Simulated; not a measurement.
# CH₅NaSi with the probe H2: a probe moved round a molecule

Aim: map the energy of CH₅NaSi (SMILES C[SiH2][Na]) with the probe H2 over two coordinates, and find its wells, ridges and stiffness.

Computed with an electronic-structure code. Level: RKS PBE0-D4/def2-SVPD.

### 1 The system as given

SMILES `C[SiH2][Na]`, 8 atoms, charge 0, spin multiplicity 1.

Atoms are counted from 1 here; the program's logs count them from 0.

Bond lengths: C1–Si2 1.932 Å, C1–H4 1.110 Å, C1–H5 1.109 Å, C1–H6 1.109 Å, Si2–Na3 2.774 Å, Si2–H7 1.525 Å, Si2–H8 1.525 Å. Angles: Si2–C1–H4 111.8°, Si2–C1–H5 111.0°, Si2–C1–H6 111.0°, H4–C1–H5 107.8°, H4–C1–H6 107.8°, H5–C1–H6 107.3°, C1–Si2–Na3 117.6°, C1–Si2–H7 104.9°, C1–Si2–H8 104.9°, Na3–Si2–H7 113.1°, Na3–Si2–H8 113.1°, H7–Si2–H8 101.8°.

Geometry (Å):

```xyz
8
charge 0, multiplicity 1
C    -0.73816    0.77031   -0.14862
Si    0.53841   -0.67387   -0.02264
Na    2.17383   -0.75023    2.21610
H    -1.34068    0.70879   -1.07824
H    -0.22670    1.75411   -0.14168
H    -1.43932    0.75648    0.71027
H     1.31975   -0.62184   -1.33171
H    -0.28714   -1.94375   -0.20346
```

This geometry comes from a loose relaxation at PBE in a small basis, which is not shown.

### 2 The minimum at this level

Input file input.yaml:

```yaml
crystal:
  periodic: [false, false, false]
  atoms:
    - { symbol: C, position_ang: [-0.738161, 0.770311, -0.148617] }
    - { symbol: Si, position_ang: [0.538414, -0.673868, -0.022641] }
    - { symbol: Na, position_ang: [2.173835, -0.750227, 2.216095] }
    - { symbol: H, position_ang: [-1.340676, 0.708792, -1.078237] }
    - { symbol: H, position_ang: [-0.226701, 1.75411, -0.141683] }
    - { symbol: H, position_ang: [-1.43932, 0.756476, 0.710265] }
    - { symbol: H, position_ang: [1.319752, -0.621837, -1.331715] }
    - { symbol: H, position_ang: [-0.287142, -1.943746, -0.203458] }
basis:
  gaussian: { orbitals: def2-SVPD }
hamiltonian:
  xc: pbe0
  dispersion: d4
output:
  forces: true
relax:
  f_tol: 0.003
  max_steps: 120
```

Command:

```
$ dft run input.yaml --threads 1 --pin off --max-ram 2560MiB --backend cpu --events-out ev --progress --plain --runs-dir out
```

Output, cut to the lines that bear on the results:

```text
Warning: RAYON_NUM_THREADS=1 ignored (pool sized by the plan → 1); use --threads N
[...]
Functional definition: PBE0
[...]
1039 factors; integrals over basis functions are off by at most 3.7e-4 eV
[...]
mean field -13399.78388591 eV, -492.4329751075 hartree, gradient 1.4e-5 eV, S^2 0.000000; 0 other end points of the search recorded, 0 dependent functions left out
[...]
reference -13399.78393163 eV, -492.4329767875 hartree; 18, 18 occupied and 84, 84 virtual orbitals, 1039 factors
relax step   1: F+E_penalty+E_count = -13399.89708589 eV  Δ(F+E_penalty+E_count) = +0.000e0 eV  max|allowed force component| = 2.356e-1 eV/Å  Δτ_max = 0.0000 Å  (25 SCF iters, accepted)
[...]
relax step   4: F+E_penalty+E_count = -13399.90371711 eV  Δ(F+E_penalty+E_count) = -3.128e-5 eV  max|allowed force component| = 5.872e-3 eV/Å  Δτ_max = 0.0028 Å  (19 SCF iters, accepted)
[...]
relax step   5: F+E_penalty+E_count = -13399.90372883 eV  Δ(F+E_penalty+E_count) = -1.172e-5 eV  max|allowed force component| = 1.490e-3 eV/Å  Δτ_max = 0.0044 Å  (19 SCF iters, accepted)
1039 factors; integrals over basis functions are off by at most 3.6e-4 eV
mean field -13399.79052970 eV, -492.4332192623 hartree, gradient 4.8e-5 eV, S^2 0.000000; 1 other end points of the search recorded, 0 dependent functions left out
[...]
reference -13399.79057526 eV, -492.4332209367 hartree; 18, 18 occupied and 84, 84 virtual orbitals, 1039 factors
Total energy: -13399.90377440 eV, -492.4373809280 hartree
Atom 0 at    -0.736211     0.766047    -0.150849 Å, force    -0.001490     0.000859    -0.001139 eV/Å
Atom 1 at     0.534541    -0.664420    -0.017213 Å, force     0.000304     0.000149     0.000579 eV/Å
Atom 2 at     2.176492    -0.759891     2.208640 Å, force     0.000025    -0.000286    -0.000292 eV/Å
Atom 3 at    -1.330826     0.699614    -1.075175 Å, force     0.001145    -0.000300     0.001276 eV/Å
Atom 4 at    -0.230732     1.743939    -0.145729 Å, force    -0.000572    -0.000261     0.000251 eV/Å
Atom 5 at    -1.434648     0.753465     0.699935 Å, force     0.000311     0.000455    -0.000371 eV/Å
Atom 6 at     1.307897    -0.613479    -1.319728 Å, force     0.000485    -0.000023    -0.000400 eV/Å
Atom 7 at    -0.286512    -1.925264    -0.199872 Å, force    -0.000208    -0.000592     0.000096 eV/Å
Dipole moment:     0.832964     0.012541     1.200597 e Å
```

Wall time 26 s (1 thread of Arm Neoverse V1, shared host); peak memory 0.2 GiB.

Relaxation path:

```csv
step,energy from step 1 (eV),largest force component (eV/Å)
1,0.0000,0.2356
2,-0.0059,0.0728
3,-0.0066,0.0174
4,-0.0066,0.0059
5,-0.0066,0.0015
```

Bonds that changed most:

```csv
bond,before (Å),after (Å),change (Å)
C1–Si2,1.932,1.918,-0.014
Si2–H7,1.525,1.516,-0.010
Si2–H8,1.525,1.516,-0.010
C1–H4,1.110,1.101,-0.008
C1–H5,1.109,1.101,-0.008
C1–H6,1.109,1.101,-0.008
Si2–Na3,2.774,2.768,-0.006
```

### 3 The part H₂ alone

Input file input.yaml:

```yaml
crystal:
  periodic: [false, false, false]
  atoms:
    - { symbol: H, position_ang: [0.0, 0.0, -0.02378] }
    - { symbol: H, position_ang: [0.0, 0.0, 0.74378] }
basis:
  gaussian: { orbitals: def2-SVPD }
hamiltonian:
  xc: pbe0
  dispersion: d4
output:
  forces: true
relax:
  f_tol: 0.003
  max_steps: 120
```

Command:

```
$ dft run input.yaml --threads 1 --pin off --max-ram 2560MiB --backend cpu --events-out ev --progress --plain --runs-dir out
```

Output, cut to the lines that bear on the results:

```text
Warning: RAYON_NUM_THREADS=1 ignored (pool sized by the plan → 1); use --threads N
[...]
Functional definition: PBE0
[...]
128 factors; their error is unknown
[...]
mean field -31.66711906 eV, -1.1637451608 hartree, gradient 3.2e-5 eV, S^2 0.000000; 0 other end points of the search recorded, 0 dependent functions left out
[...]
reference -31.66712991 eV, -1.1637455595 hartree; 1, 1 occupied and 15, 15 virtual orbitals, 128 factors
relax step   1: F+E_penalty+E_count = -31.66873680 eV  Δ(F+E_penalty+E_count) = +0.000e0 eV  max|allowed force component| = 2.490e-1 eV/Å  Δτ_max = 0.0000 Å  (16 SCF iters, accepted)
[...]
relax step   2: F+E_penalty+E_count = -31.66963286 eV  Δ(F+E_penalty+E_count) = -8.961e-4 eV  max|allowed force component| = 1.326e-2 eV/Å  Δτ_max = 0.0038 Å  (16 SCF iters, accepted)
[...]
relax step   3: F+E_penalty+E_count = -31.66963533 eV  Δ(F+E_penalty+E_count) = -2.469e-6 eV  max|allowed force component| = 2.594e-5 eV/Å  Δτ_max = 0.0002 Å  (11 SCF iters, accepted)
128 factors; their error is unknown
[...]
mean field -31.66802246 eV, -1.1637783600 hartree, gradient 1.6e-5 eV, S^2 0.000000; 1 other end points of the search recorded, 0 dependent functions left out
[...]
reference -31.66803327 eV, -1.1637787575 hartree; 1, 1 occupied and 15, 15 virtual orbitals, 128 factors
Total energy: -31.66964615 eV, -1.1638380294 hartree
Atom 0 at     0.000000    -0.000000    -0.020199 Å, force    -0.000000    -0.000000     0.000026 eV/Å
Atom 1 at    -0.000000     0.000000     0.740199 Å, force    -0.000000    -0.000000    -0.000026 eV/Å
Dipole moment:    -0.000000     0.000000     0.000000 e Å
```

It took 0.26 s on 1 thread of Arm Neoverse V1, shared host; peak memory 0.065 GiB.

Step by step:

```csv
step,energy from step 1 (eV),largest force component (eV/Å)
1,0.0000,0.2490
2,-0.0009,0.0133
3,-0.0009,0.0000
```

The bond:

```csv
bond,before (Å),after (Å),change (Å)
H1–H2,0.768,0.760,-0.007
```

### 4 The grid

The probe is moved over a plane parallel to the molecule's main plane, 2.87 Å above it (x and y are the axes of that plane, centred on the molecule).

- x of the probe's H atom: 13 values from −3.84 to 3.84 Å
- y of the probe's H atom: 11 values from −3.20 to 3.20 Å

Nothing else is relaxed (molecule and probe rigid, the probe upright with H nearest the plane). Energies count from molecule and probe far apart, each relaxed in its own basis (no counterpoise correction). Points are written as (first, second).

The probe H2 moves over a plane: parallel to the molecule's main plane, 2.87 Å above it. The molecule is turned into the frame of its main axes, as the inputs below show.

Below, 3 of the grid's runs; all are launched alike.

### 5 Point (0.00 Å, 0.64 Å)

Input file input.yaml:

```yaml
crystal:
  periodic: [false, false, false]
  atoms:
    - { symbol: C, position_ang: [1.837841, 0.478234, 0.0] }
    - { symbol: Si, position_ang: [0.366312, -0.752013, 0.0] }
    - { symbol: Na, position_ang: [-2.204153, 0.273778, 0.0] }
    - { symbol: H, position_ang: [2.807228, -0.04392, -2.7e-05] }
    - { symbol: H, position_ang: [1.80682, 1.129703, 0.886811] }
    - { symbol: H, position_ang: [1.806796, 1.129753, -0.886773] }
    - { symbol: H, position_ang: [0.635107, -1.671624, 1.17443] }
    - { symbol: H, position_ang: [0.635121, -1.671659, -1.174399] }
    - { symbol: H, position_ang: [0.0, 0.64, 2.87] }
    - { symbol: H, position_ang: [0.0, 0.64, 3.630398] }
basis:
  gaussian: { orbitals: def2-SVPD }
hamiltonian:
  xc: pbe0
  dispersion: d4
output:
  forces: true
```

Command:

```
$ dft run input.yaml --threads 1 --pin off --max-ram 2560MiB --backend cpu --events-out ev --progress --plain --runs-dir out
```

Output, cut to the lines that bear on the results:

```text
Warning: RAYON_NUM_THREADS=1 ignored (pool sized by the plan → 1); use --threads N
[...]
Functional definition: PBE0
[...]
1057 factors; their error is unknown
[...]
mean field -13431.48968218 eV, -493.5981416293 hartree, gradient 3.8e-5 eV, S^2 0.000000; 0 other end points of the search recorded, 0 dependent functions left out
[...]
reference -13431.48973175 eV, -493.5981434510 hartree; 19, 19 occupied and 99, 99 virtual orbitals, 1057 factors
Total energy: -13431.62741164 eV, -493.6032030938 hartree
Atom 0 at     1.837841     0.478234     0.000000 Å, force     0.007598    -0.005154     0.000226 eV/Å
Atom 1 at     0.366312    -0.752013     0.000000 Å, force    -0.002437    -0.005394    -0.003062 eV/Å
Atom 2 at    -2.204153     0.273778     0.000000 Å, force     0.000086     0.001601     0.008297 eV/Å
Atom 3 at     2.807228    -0.043920    -0.000027 Å, force    -0.004510     0.003989     0.005083 eV/Å
Atom 4 at     1.806820     1.129703     0.886811 Å, force     0.008494     0.006324    -0.000537 eV/Å
Atom 5 at     1.806796     1.129753    -0.886773 Å, force    -0.004359    -0.000468     0.003587 eV/Å
Atom 6 at     0.635107    -1.671624     1.174430 Å, force    -0.002984     0.000068     0.003679 eV/Å
Atom 7 at     0.635121    -1.671659    -1.174399 Å, force     0.001633     0.005546    -0.004948 eV/Å
Atom 8 at     0.000000     0.640000     2.870000 Å, force    -0.008925    -0.034440    -0.069778 eV/Å
Atom 9 at     0.000000     0.640000     3.630398 Å, force     0.005404     0.027928     0.057454 eV/Å
Dipole moment:    -1.327457     0.598298    -0.017426 e Å
```

Run time: 4.7 s. Hardware: 1 thread of Arm Neoverse V1, shared host; peak memory 0.22 GiB.

Energy on the map's scale: −5.21 kJ/mol.

### 6 The run at (3.84 Å, 0.64 Å)

input.yaml, as its differences from that of step 5:

```diff
@@ -11,4 +11,4 @@
     - { symbol: H, position_ang: [0.635121, -1.671659, -1.174399] }
-    - { symbol: H, position_ang: [0.0, 0.64, 2.87] }
-    - { symbol: H, position_ang: [0.0, 0.64, 3.630398] }
+    - { symbol: H, position_ang: [3.84, 0.64, 2.87] }
+    - { symbol: H, position_ang: [3.84, 0.64, 3.630398] }
 basis:
```

Command:

```
$ dft run input.yaml --threads 1 --pin off --max-ram 2560MiB --backend cpu --events-out ev --progress --plain --runs-dir out
```

Output, cut to the lines that bear on the results:

```text
Warning: RAYON_NUM_THREADS=1 ignored (pool sized by the plan → 1); use --threads N
[...]
Functional definition: PBE0
[...]
1057 factors; their error is unknown
[...]
mean field -13431.47000483 eV, -493.5974185003 hartree, gradient 1.6e-5 eV, S^2 0.000000; 0 other end points of the search recorded, 0 dependent functions left out
[...]
reference -13431.47005321 eV, -493.5974202781 hartree; 19, 19 occupied and 99, 99 virtual orbitals, 1057 factors
Total energy: -13431.59384185 eV, -493.6019694267 hartree
Atom 0 at     1.837841     0.478234     0.000000 Å, force     0.009658     0.007166     0.007681 eV/Å
Atom 1 at     0.366312    -0.752013     0.000000 Å, force    -0.003909    -0.003055     0.005056 eV/Å
Atom 2 at    -2.204153     0.273778     0.000000 Å, force     0.000973     0.000053     0.000534 eV/Å
Atom 3 at     2.807228    -0.043920    -0.000027 Å, force     0.004056    -0.006326    -0.003888 eV/Å
Atom 4 at     1.806820     1.129703     0.886811 Å, force    -0.003883     0.002407     0.004334 eV/Å
Atom 5 at     1.806796     1.129753    -0.886773 Å, force     0.002885     0.000345     0.002291 eV/Å
Atom 6 at     0.635107    -1.671624     1.174430 Å, force     0.000907     0.000586     0.000067 eV/Å
Atom 7 at     0.635121    -1.671659    -1.174399 Å, force     0.002274     0.000653    -0.000580 eV/Å
Atom 8 at     3.840000     0.640000     2.870000 Å, force    -0.014047    -0.004610    -0.021635 eV/Å
Atom 9 at     3.840000     0.640000     3.630398 Å, force     0.001085     0.002780     0.006140 eV/Å
Dipole moment:    -1.338640     0.607128    -0.008583 e Å
```

Run time: 4.9 s. Hardware: 1 thread of Arm Neoverse V1, shared host; peak memory 0.22 GiB.

On the map this point reads −1.97 kJ/mol.

### 7 Point (3.84 Å, 0.00 Å)

input.yaml, as its differences from that of step 6:

```diff
@@ -11,4 +11,4 @@
     - { symbol: H, position_ang: [0.635121, -1.671659, -1.174399] }
-    - { symbol: H, position_ang: [3.84, 0.64, 2.87] }
-    - { symbol: H, position_ang: [3.84, 0.64, 3.630398] }
+    - { symbol: H, position_ang: [3.84, 0.0, 2.87] }
+    - { symbol: H, position_ang: [3.84, 0.0, 3.630398] }
 basis:
```

Command:

```
$ dft run input.yaml --threads 1 --pin off --max-ram 2560MiB --backend cpu --events-out ev --progress --plain --runs-dir out
```

Output, cut to the lines that bear on the results:

```text
Warning: RAYON_NUM_THREADS=1 ignored (pool sized by the plan → 1); use --threads N
[...]
Functional definition: PBE0
[...]
1057 factors; their error is unknown
[...]
mean field -13431.46988564 eV, -493.5974141198 hartree, gradient 1.2e-5 eV, S^2 0.000000; 0 other end points of the search recorded, 0 dependent functions left out
[...]
reference -13431.46993400 eV, -493.5974158972 hartree; 19, 19 occupied and 99, 99 virtual orbitals, 1057 factors
Total energy: -13431.59413330 eV, -493.6019801372 hartree
Atom 0 at     1.837841     0.478234     0.000000 Å, force     0.005335     0.004020     0.011192 eV/Å
Atom 1 at     0.366312    -0.752013     0.000000 Å, force    -0.003752    -0.002709     0.004393 eV/Å
Atom 2 at    -2.204153     0.273778     0.000000 Å, force     0.000972    -0.000253     0.000373 eV/Å
Atom 3 at     2.807228    -0.043920    -0.000027 Å, force     0.005576    -0.003238    -0.004970 eV/Å
Atom 4 at     1.806820     1.129703     0.886811 Å, force    -0.000370     0.001597     0.003447 eV/Å
Atom 5 at     1.806796     1.129753    -0.886773 Å, force     0.003943    -0.000810     0.001639 eV/Å
Atom 6 at     0.635107    -1.671624     1.174430 Å, force     0.001560     0.000412     0.000817 eV/Å
Atom 7 at     0.635121    -1.671659    -1.174399 Å, force     0.002015    -0.000043    -0.000536 eV/Å
Atom 8 at     3.840000     0.000000     2.870000 Å, force    -0.018148    -0.001651    -0.022793 eV/Å
Atom 9 at     3.840000     0.000000     3.630398 Å, force     0.002869     0.002676     0.006439 eV/Å
Dipole moment:    -1.339630     0.609171    -0.008845 e Å
```

Run time: 4.9 s. Hardware: 1 thread of Arm Neoverse V1, shared host; peak memory 0.22 GiB.

That is −2.00 kJ/mol from the zero.

### 8 Energy over the grid

143 points were computed. Energies in kJ/mol, from molecule and probe far apart, each relaxed in its own basis (no counterpoise correction):

| y of the probe's H atom (Å) ↓, x of the probe's H atom (Å) → | −3.84 | −3.20 | −2.56 | −1.92 | −1.28 | −0.64 | 0.00 | 0.64 | 1.28 | 1.92 | 2.56 | 3.20 | 3.84 |
| --- | --- | --- | --- | --- | --- | --- | --- | --- | --- | --- | --- | --- | --- |
| 3.20 | −0.36 | −0.50 | −0.64 | −0.81 | −1.00 | −1.18 | −1.35 | −1.50 | −1.57 | −1.54 | −1.37 | −1.03 | −0.62 |
| 2.56 | −0.55 | −0.72 | −0.93 | −1.24 | −1.60 | −1.97 | −2.28 | −2.38 | −2.24 | −2.06 | −1.91 | −1.60 | −1.08 |
| 1.92 | −0.70 | −0.85 | −1.12 | −1.60 | −2.23 | −2.88 | −3.27 | −3.03 | −2.33 | −1.90 | −1.91 | −1.94 | −1.48 |
| 1.28 | −0.75 | −0.85 | −1.16 | −1.84 | −2.88 | −3.91 | −4.35 | −3.70 | −2.29 | −1.59 | −1.80 | −2.16 | −1.78 |
| 0.64 | −0.77 | −0.85 | −1.17 | −2.09 | −3.61 | −4.88 | −5.21 | −4.48 | −3.14 | −2.24 | −2.36 | −2.52 | −1.97 |
| 0.00 | −0.83 | −0.99 | −1.44 | −2.62 | −4.29 | −5.19 | −4.73 | −3.93 | −3.57 | −3.42 | −3.30 | −2.85 | −2.00 |
| −0.64 | −0.93 | −1.27 | −1.96 | −3.26 | −4.58 | −4.37 | −2.40 | −1.16 | −2.14 | −3.46 | −3.61 | −2.86 | −1.86 |
| −1.28 | −0.97 | −1.44 | −2.27 | −3.50 | −4.33 | −3.12 | 0.17 | 2.12 | 0.09 | −2.50 | −3.21 | −2.53 | −1.57 |
| −1.92 | −0.86 | −1.36 | −2.14 | −3.19 | −3.79 | −2.57 | 0.49 | 2.18 | 0.23 | −2.12 | −2.74 | −2.09 | −1.21 |
| −2.56 | −0.62 | −1.05 | −1.67 | −2.47 | −3.06 | −2.69 | −1.37 | −0.82 | −1.69 | −2.49 | −2.39 | −1.63 | −0.86 |
| −3.20 | −0.35 | −0.66 | −1.09 | −1.63 | −2.20 | −2.48 | −2.40 | −2.33 | −2.47 | −2.39 | −1.86 | −1.13 | −0.53 |

The largest force on an atom (eV/Å) at each point:

```
y of the probe's H atom (Å) ↓, x of the probe's H atom (Å) →  −3.84  −3.20  −2.56  −1.92  −1.28  −0.64  0.00  0.64  1.28  1.92  2.56  3.20  3.84
                                                        3.20   0.01   0.01   0.01   0.02   0.02   0.02  0.02  0.02  0.02  0.01  0.01  0.02  0.01
                                                        2.56   0.02   0.02   0.02   0.02   0.03   0.03  0.03  0.02  0.01  0.01  0.01  0.02  0.02
                                                        1.92   0.02   0.01   0.02   0.03   0.05   0.05  0.04  0.02  0.04  0.05  0.03  0.02  0.02
                                                        1.28   0.01   0.01   0.03   0.05   0.07   0.08  0.06  0.04  0.07  0.09  0.05  0.02  0.02
                                                        0.64   0.01   0.01   0.04   0.07   0.10   0.11  0.08  0.04  0.07  0.08  0.05  0.02  0.03
                                                        0.00   0.01   0.02   0.05   0.08   0.11   0.12  0.10  0.08  0.06  0.04  0.03  0.03  0.03
                                                       −0.64   0.02   0.03   0.06   0.09   0.11   0.14  0.17  0.18  0.13  0.06  0.03  0.04  0.03
                                                       −1.28   0.02   0.03   0.05   0.08   0.09   0.14  0.24  0.29  0.21  0.10  0.04  0.04  0.03
                                                       −1.92   0.02   0.03   0.05   0.06   0.06   0.12  0.22  0.29  0.21  0.10  0.04  0.04  0.02
                                                       −2.56   0.01   0.02   0.03   0.05   0.05   0.07  0.12  0.16  0.12  0.06  0.04  0.03  0.02
                                                       −3.20   0.01   0.02   0.02   0.03   0.04   0.04  0.05  0.06  0.05  0.04  0.03  0.03  0.02
```

Energy (kJ/mol) at eleven even steps along the easiest path on the interpolated surface, from its minimum near (0.00 Å, 0.64 Å): −5.32, −5.27, −5.12, −4.81, −4.36, −4.00, −3.73, −3.51, −3.51, −3.59, −3.71.

### 9 Results

| quantity | value |
| --- | --- |
| lowest point | (0.00 Å, 0.64 Å), −5.21 kJ/mol |
| highest computed point | (0.64 Å, −1.92 Å), 7.39 kJ/mol above the lowest |
| largest force on an atom (eV/Å) | 0.01 at (−3.20 Å, 1.28 Å) to 0.29 at (0.64 Å, −1.28 Å); 0.08 at the lowest point |
| time for the whole task | 13 min on 1 thread, shared host |

The lowest computed point is at (0.00 Å, 0.64 Å), −5.21 kJ/mol from molecule and probe far apart, each relaxed in its own basis (no counterpoise correction). The grid is coarse, so the true minimum lies between grid points and may sit elsewhere than the lowest one. A higher local minimum lies near (2.56 Å, −0.64 Å) (1.60 kJ/mol above the lowest at that grid point). The highest computed point, (0.64 Å, −1.92 Å), lies 7.39 kJ/mol above the lowest. On the interpolated surface the easiest way out of the lowest well to the well at (2.56 Å, −0.64 Å) passes a barrier of about 1.8 kJ/mol. Near the minimum the curvatures are about 0.013 and 0.051 eV/Å² along the soft and the stiff direction. Without a counterpoise correction the wells come out somewhat too deep.
